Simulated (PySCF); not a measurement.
# C4H15AlO2 (Al(OMe2)2H3): the cost of one run

Programs: PySCF 2.14.0, with routines of our own; each step states its level. All values are computed. Atoms count from 0.

## Step 1: The starting structure

22 atoms, charge 0, multiplicity 1; geometry from: GFN2-xTB.

## Step 2: Magnetic properties: GIAO BP86/def2-SVP

The job: settings as JSON, then the geometry in Å.

```
{"job": {"kind": "mag", "xc": "BP86", "basis": "def2-SVP"}, "charge": 0, "multiplicity": 1}
Al    -0.012650     0.006320    -0.002300
O     -0.448700     0.061380     1.868810
C     -1.430650    -0.561680     2.651380
C      0.410260     0.898390     2.592610
H     -2.017340    -1.173040     1.969490
H     -2.076060     0.180400     3.132210
H     -0.975040    -1.195610     3.419360
H     -0.144580     1.713550     3.067290
H      0.956970     0.334400     3.354390
H      1.109380     1.305450     1.864320
O      0.334810    -0.018890    -1.893710
C      0.647200    -1.302640    -2.358740
C      0.361060     0.969180    -2.887990
H      0.590460    -1.954250    -1.488330
H      1.658250    -1.332400    -2.776740
H     -0.072550    -1.631960    -3.114670
H      1.358290     1.048290    -3.333970
H     -0.370000     0.752370    -3.674010
H      0.103700     1.902730    -2.393370
H      1.465910    -0.558380     0.317260
H     -0.228250     1.598930    -0.116110
H     -1.220480    -1.042550    -0.197170
```

With the program's defaults for keys left out, this is: GIAO BP86/def2-SVP magnetisability, rotational g tensor and spin-rotation constants, non-relativistic, gas phase.

Started as:

```console
OMP_NUM_THREADS=1 python excited_run.py task.json out
```

The driver reads the jobs from task.json and runs them one after another.

**Question.** How long does this first job take on 1 thread of Arm Neoverse N1, shared host, and how much memory does it need?

About 61 s, with a peak of 0.59 GiB.
